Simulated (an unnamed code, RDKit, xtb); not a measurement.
# Isomers of C3H9NO2Si2, a sample narrowed down, part 2 of 2

Which of a sample of isomers of C3H9NO2Si2 is the most stable in the gas at 298.15 K, and what are its properties? The sample is small against all isomers, and the most stable one of this formula need not be in it.

xtb, the unnamed code and PySCF; isolated molecules.

## (7) Vibrations and thermal terms

The lowest few in one piece go on as finalists. In this search the thermal terms come from GFN2-xTB at its own nearest minimum. The first, c874a:

Input file start.xyz:

```xyz
17
c874a
C     -0.716138     1.142651    -0.442161
C     -0.565178    -0.913705     1.969949
C      0.398497    -2.094623     2.270703
N      0.353690     1.649189    -1.121535
O     -1.714913     1.792597    -0.123254
O      0.922582    -1.329632    -0.350314
Si    -0.609690    -0.703304     0.077515
Si     1.763249    -2.058336     0.938293
H      1.144950     1.045436    -1.351669
H      0.360453     2.631937    -1.409918
H     -1.707600    -1.471140    -0.601820
H     -0.168782     0.033486     2.395155
H     -1.569980    -1.061491     2.415481
H      0.797139    -2.061661     3.306190
H     -0.136557    -3.064022     2.169860
H      2.260161    -3.418808     0.537650
H      2.943249    -1.201589     1.317132
```

Started as:

```sh
$ xtb start.xyz --gfn 2 --ohess tight
```

The program printed, cut to the lines that bear on the results:

```text
* xtb version 6.7.1
[...]
          :  # basis functions                  53          :
[...]
          :  # electrons                        46          :
[...]
          :  Hamiltonian                  GFN2-xTB          :
[...]
          :  net charge                          0          :
          :  unpaired electrons                  0          :
[...]
   *** convergence criteria satisfied after 14 iterations ***
[...]
   *** GEOMETRY OPTIMIZATION CONVERGED AFTER 22 ITERATIONS ***
[...]
   *** convergence criteria satisfied after 3 iterations ***
[...]
         ::                     SUMMARY                     ::
         :::::::::::::::::::::::::::::::::::::::::::::::::::::
         :: total energy             -25.608102348750 Eh    ::
         :: gradient norm              0.000239379846 Eh/a0 ::
         :: HOMO-LUMO gap              3.539187535848 eV    ::
         ::.................................................::
         :: SCC energy               -25.870363855762 Eh    ::
         :: -> isotropic ES            0.095833775549 Eh    ::
         :: -> anisotropic ES          0.001382025884 Eh    ::
         :: -> anisotropic XC         -0.000973871755 Eh    ::
         :: -> dispersion             -0.013493885705 Eh    ::
         :: repulsion energy           0.262261507012 Eh    ::
         :: add. restraining           0.000000000000 Eh    ::
         :: total charge               0.000000000000 e     ::
         :::::::::::::::::::::::::::::::::::::::::::::::::::::
[...]
        23        2.0000           -0.3633074              -9.8861 (HOMO)
        24                         -0.2332446              -6.3469 (LUMO)
[...]
molecular dipole:
                 x           y           z       tot (Debye)
 q only:        1.339      -0.739       0.296
   full:        1.390      -0.561       0.397       3.940
molecular quadrupole (traceless):
[...]
          | TOTAL ENERGY              -25.608102348751 Eh   |
          | TOTAL ENTHALPY            -25.477309592063 Eh   |
          | TOTAL FREE ENERGY         -25.524270007235 Eh   |
          | GRADIENT NORM               0.000239679446 Eh/α |
[...]
```

## (8) Zero-point energy and free-energy terms

As xtb prints them, at 298.15 K, with its own treatment of low modes:

```csv
label,SMILES,spin,lowest mode (cm⁻¹),zero-point (kcal/mol),G − E (kcal/mol)
c874a,NC(=O)[Si@@H]1CC[SiH2]O1,singlet,38,74.9,52.6
c060d,N#CCCO[SiH2]O[SiH3],singlet,16i,70.9,46.7
c346c,CN1C=CO[Si@@H]1[SiH2]O,singlet,27,73.8,50.9
```

c060d keeps an imaginary mode, a small one that points to a nearly free motion; the harmonic terms are rough for it.

## (9) Last filter: a higher level

Each finalist gets a single point at CCSD(T)/def2-SVP + MP2/def2-TZVPP - MP2/def2-SVP.

c874a, CCSD(T)/def2-SVP:

Input file input.yaml:

```yaml
crystal:
  periodic: [false, false, false]
  atoms:
    - symbol: C
      position_ang: [-0.716138, 1.142651, -0.442161]
    - symbol: C
      position_ang: [-0.565178, -0.913705, 1.969949]
    - symbol: C
      position_ang: [0.398497, -2.094623, 2.270703]
    - symbol: N
      position_ang: [0.353690, 1.649189, -1.121535]
    - symbol: O
      position_ang: [-1.714913, 1.792597, -0.123254]
    - symbol: O
      position_ang: [0.922582, -1.329632, -0.350314]
    - symbol: Si
      position_ang: [-0.609690, -0.703304, 0.077515]
    - symbol: Si
      position_ang: [1.763249, -2.058336, 0.938293]
    - symbol: H
      position_ang: [1.144950, 1.045436, -1.351669]
    - symbol: H
      position_ang: [0.360453, 2.631937, -1.409918]
    - symbol: H
      position_ang: [-1.707600, -1.471140, -0.601820]
    - symbol: H
      position_ang: [-0.168782, 0.033486, 2.395155]
    - symbol: H
      position_ang: [-1.569980, -1.061491, 2.415481]
    - symbol: H
      position_ang: [0.797139, -2.061661, 3.306190]
    - symbol: H
      position_ang: [-0.136557, -3.064022, 2.169860]
    - symbol: H
      position_ang: [2.260161, -3.418808, 0.537650]
    - symbol: H
      position_ang: [2.943249, -1.201589, 1.317132]
basis:
  gaussian: {orbitals: def2-SVP}
correlation: {method: ccsd_t, frozen_orbitals: {H: 0, "N": 1, Si: 5, C: 1, O: 1}}
```

Started as:

```sh
$ dft run input.yaml --threads 4 --pin off --max-ram 7830MiB --events-out events.jsonl --progress --plain --runs-dir runs
```

The program printed, cut to the lines that bear on the results:

```text
Warning: RAYON_NUM_THREADS=4 ignored (pool sized by the plan → 4); use --threads N
Functional definition: HF
  name "HF"
[...]
1636 factors; integrals over basis functions are off by at most 1.1e-3 eV
[...]
mean field -24505.49877539 eV, -900.5604695720 hartree, gradient 8.1e-6 eV, S^2 0.000000; 0 other end points of the search recorded, 0 dependent functions left out
16 core orbitals not correlated: weight in the atoms' cores, before any rotation towards them, 1.000 or more for the frozen orbitals, at most 0.000 for the correlated occupied ones
reference -24505.49877539 eV, -900.5604695720 hartree; 23, 23 occupied and 126, 126 virtual orbitals, 1636 factors
second order -30.70771549 eV of doubles, -0.00000000 eV of singles
cycle   1  -31.37813382 eV  change   -6.7e-1 eV  update   1.5e-1
[...]
cycle  10  -32.49080290 eV  change   -2.5e-5 eV  update   2.7e-5
perturbative correction -1.04494276 eV, -0.0384009382 hartree
Total energy: -24539.03452106 eV, -901.7928854938 hartree
```

It took 60 s on 4 threads of Arm Neoverse V1, shared host; peak memory 1.8 GiB.

## (10) c874a at MP2/def2-TZVPP

Input file input.yaml:

```yaml
crystal:
  periodic: [false, false, false]
  atoms:
    - {symbol: C, position_ang: [-0.716138, 1.142651, -0.442161]}
    - {symbol: C, position_ang: [-0.565178, -0.913705, 1.969949]}
    - {symbol: C, position_ang: [0.398497, -2.094623, 2.270703]}
    - {symbol: "N", position_ang: [0.353690, 1.649189, -1.121535]}
    - {symbol: O, position_ang: [-1.714913, 1.792597, -0.123254]}
    - {symbol: O, position_ang: [0.922582, -1.329632, -0.350314]}
    - {symbol: Si, position_ang: [-0.609690, -0.703304, 0.077515]}
    - {symbol: Si, position_ang: [1.763249, -2.058336, 0.938293]}
    - {symbol: H, position_ang: [1.144950, 1.045436, -1.351669]}
    - {symbol: H, position_ang: [0.360453, 2.631937, -1.409918]}
    - {symbol: H, position_ang: [-1.707600, -1.471140, -0.601820]}
    - {symbol: H, position_ang: [-0.168782, 0.033486, 2.395155]}
    - {symbol: H, position_ang: [-1.569980, -1.061491, 2.415481]}
    - {symbol: H, position_ang: [0.797139, -2.061661, 3.306190]}
    - {symbol: H, position_ang: [-0.136557, -3.064022, 2.169860]}
    - {symbol: H, position_ang: [2.260161, -3.418808, 0.537650]}
    - {symbol: H, position_ang: [2.943249, -1.201589, 1.317132]}
basis:
  gaussian:
    orbitals: def2-TZVPP
correlation:
  method: mp2
  frozen_orbitals: {H: 0, "N": 1, Si: 5, C: 1, O: 1}
```

Started as:

```sh
$ dft run input.yaml --threads 4 --pin off --max-ram 7830MiB --events-out events.jsonl --progress --plain --runs-dir runs
```

The program printed:

```text
Warning: RAYON_NUM_THREADS=4 ignored (pool sized by the plan → 4); use --threads N
Functional definition: HF
  name "HF"
  exchange = exact_x
  correlation = 0
2347 factors; integrals over basis functions are off by at most 1.2e-3 eV
mean field evaluation 1: about -24513.4387 eV, gradient 5.9e1 eV
mean field evaluation 2: about -24513.9142 eV, gradient 5.9e1 eV
mean field evaluation 4: about -24521.5104 eV, gradient 6.7e0 eV
mean field evaluation 8: about -24521.6728 eV, gradient 6.9e-1 eV
mean field evaluation 16: about -24521.6755 eV, gradient 8.7e-6 eV
mean field -24521.67545391 eV, -901.1549515427 hartree, gradient 8.7e-6 eV, S^2 0.000000; 0 other end points of the search recorded, 0 dependent functions left out
16 core orbitals not correlated: weight in the atoms' cores, before any rotation towards them, 1.000 or more for the frozen orbitals, at most 0.000 for the correlated occupied ones
reference -24521.67545391 eV, -901.1549515427 hartree; 23, 23 occupied and 357, 357 virtual orbitals, 2347 factors
second order -38.36212619 eV of doubles, -0.00000000 eV of singles
Total energy: -24560.03758011 eV, -902.5647336776 hartree
```

It took 14 s on 4 threads of Arm Neoverse V1, shared host; peak memory 1.7 GiB.

## (11) c060d at CCSD(T)/def2-SVP

Input file input.yaml:

```yaml
crystal:
  periodic: [false, false, false]
  atoms:
    - symbol: C
      position_ang: [-0.767660, 0.867388, -0.165258]
    - symbol: C
      position_ang: [0.589417, 1.300367, -0.490113]
    - symbol: C
      position_ang: [1.661610, 0.658207, 0.409849]
    - symbol: "N"
      position_ang: [-1.841808, 0.496885, 0.117612]
    - symbol: O
      position_ang: [1.701318, -0.737440, 0.218100]
    - symbol: O
      position_ang: [-0.224019, -1.898774, 1.852475]
    - symbol: Si
      position_ang: [1.376487, -1.871687, 1.421187]
    - symbol: Si
      position_ang: [-1.735230, -2.513368, 1.425922]
    - symbol: H
      position_ang: [0.645678, 2.407056, -0.409895]
    - symbol: H
      position_ang: [0.800584, 1.036522, -1.547924]
    - symbol: H
      position_ang: [2.644978, 1.094846, 0.126003]
    - symbol: H
      position_ang: [1.469949, 0.936831, 1.472408]
    - symbol: H
      position_ang: [1.814826, -3.167640, 0.815614]
    - symbol: H
      position_ang: [2.144466, -1.494030, 2.653739]
    - symbol: H
      position_ang: [-2.791409, -1.682867, 2.082978]
    - symbol: H
      position_ang: [-1.821776, -3.925492, 1.945582]
    - symbol: H
      position_ang: [-1.909146, -2.542963, -0.065032]
basis:
  gaussian: {orbitals: def2-SVP}
correlation: {method: ccsd_t, frozen_orbitals: {H: 0, "N": 1, Si: 5, C: 1, O: 1}}
```

Started as:

```sh
$ dft run input.yaml --threads 4 --pin off --max-ram 7830MiB --events-out events.jsonl --progress --plain --runs-dir runs
```

The program printed, cut to the lines that bear on the results:

```text
Warning: RAYON_NUM_THREADS=4 ignored (pool sized by the plan → 4); use --threads N
Functional definition: HF
  name "HF"
[...]
1632 factors; integrals over basis functions are off by at most 1.2e-3 eV
[...]
mean field -24505.63189801 eV, -900.5653617380 hartree, gradient 1.4e-6 eV, S^2 0.000000; 0 other end points of the search recorded, 0 dependent functions left out
16 core orbitals not correlated: weight in the atoms' cores, before any rotation towards them, 1.000 or more for the frozen orbitals, at most 0.000 for the correlated occupied ones
reference -24505.63189801 eV, -900.5653617380 hartree; 23, 23 occupied and 126, 126 virtual orbitals, 1632 factors
second order -30.51469799 eV of doubles, -0.00000000 eV of singles
cycle   1  -31.16083099 eV  change   -6.5e-1 eV  update   1.4e-1
[...]
cycle   8  -32.35735357 eV  change   -3.1e-5 eV  update   5.6e-5
perturbative correction -1.00077123 eV, -0.0367776645 hartree
Total energy: -24538.99002281 eV, -901.7912502136 hartree
```

It took 56 s on 4 threads of Arm Neoverse V1, shared host; peak memory 1.8 GiB.

For c346c the log finds that unrestricted Hartree-Fock orbitals lie lower, a sign to watch the closed-shell reference there.

## (12) Free energies and the winner

Energies in kcal/mol from c060d; G adds the thermal terms to the CCSD(T)/def2-SVP + MP2/def2-TZVPP - MP2/def2-SVP energy. The columns left of the relaxed level are at the tight-binding geometries.

```csv
label,SMILES,spin,GFN2-xTB,HF/STO-3G,r2SCAN-D4/def2-SVP,PBE-D3(BJ)/def2-SVP,HF/def2-SVP,MP2/def2-SVP,CCSD(T)/def2-SVP + MP2/def2-TZVPP - MP2/def2-SVP,G,share at equilibrium,T1
c060d,N#CCCO[SiH2]O[SiH3],singlet,0.0,0.0,0.0,0.0,0.0,0.0,0.0,0.0,98.6 %,0.013
c874a,NC(=O)[Si@@H]1CC[SiH2]O1,singlet,28.8,-19.2,-19.6,-20.3,3.1,-1.4,-3.4,2.5,1.4 %,0.015
c346c,CN1C=CO[Si@@H]1[SiH2]O,singlet,15.8,7.3,21.1,14.6,38.0,35.6,29.4,33.6,< 0.1 %,0.014
```

Lowest found: c060d, `N#CCCO[SiH2]O[SiH3]`, a singlet. Bond lengths: C1–C2 1.461 Å, C2–C3 1.540 Å, C1–N4 1.171 Å, C3–O5 1.409 Å, O5–Si7 1.685 Å, O6–Si7 1.658 Å, O6–Si8 1.686 Å, C2–H9 1.111 Å, C2–H10 1.110 Å, C3–H11 1.113 Å, C3–H12 1.115 Å, Si7–H13 1.496 Å, Si7–H14 1.501 Å, Si8–H15 1.496 Å, Si8–H16 1.507 Å, Si8–H17 1.501 Å. Some angles: C1–C2–C3 113.2°, C2–C1–N4 178.3°, C2–C3–O5 110.7°, C3–O5–Si7 124.3°, O5–Si7–O6 112.5°, Si7–O6–Si8 143.6°, C1–C2–H9 109.0°, C1–C2–H10 108.5°, C3–C2–H9 109.7°, C3–C2–H10 109.0°.

```xyz
17

C    -0.7677    0.8674   -0.1653
C     0.5894    1.3004   -0.4901
C     1.6616    0.6582    0.4098
N    -1.8418    0.4969    0.1176
O     1.7013   -0.7374    0.2181
O    -0.2240   -1.8988    1.8525
Si    1.3765   -1.8717    1.4212
Si   -1.7352   -2.5134    1.4259
H     0.6457    2.4071   -0.4099
H     0.8006    1.0365   -1.5479
H     2.6450    1.0948    0.1260
H     1.4699    0.9368    1.4724
H     1.8148   -3.1676    0.8156
H     2.1445   -1.4940    2.6537
H    -2.7914   -1.6829    2.0830
H    -1.8218   -3.9255    1.9456
H    -1.9091   -2.5430   -0.0650
```

## (13) Summary of results

What follows sums up all 2 parts.

| quantity | value |
| --- | --- |
| lowest structure found | N#CCCO[SiH2]O[SiH3], singlet |
| next finalist | NC(=O)[Si@@H]1CC[SiH2]O1, singlet, 2.5 kcal/mol higher in G |
| share at equilibrium, among the finalists | 98.6 % |
| funnel | 45 starts, 41 minima at GFN2-xTB, 7 screening runs, 3 relaxed, 3 ranked |

**Reading.** `N#CCCO[SiH2]O[SiH3]` comes out lowest. The margin, 2.5 kcal/mol, is modest. The thermal terms turn the order: in electronic energy alone `NC(=O)[Si@@H]1CC[SiH2]O1` is lowest. They come from GFN2-xTB, so the order rests on a rough term. GFN2-xTB and HF/def2-SVP already put its bonding pattern lowest among the structures in one piece; HF/STO-3G, r2SCAN-D4/def2-SVP, PBE-D3(BJ)/def2-SVP and MP2/def2-SVP favour the singlet NC(=O)[Si@@H]1CC[SiH2]O1. 4 minima inside the window were never screened. Lowest found is not proven lowest: the search is finite, and each finalist counts with one conformer. Only 13 drawn patterns were tried, so whole families of isomers are missing, and the result ranks this sample alone.
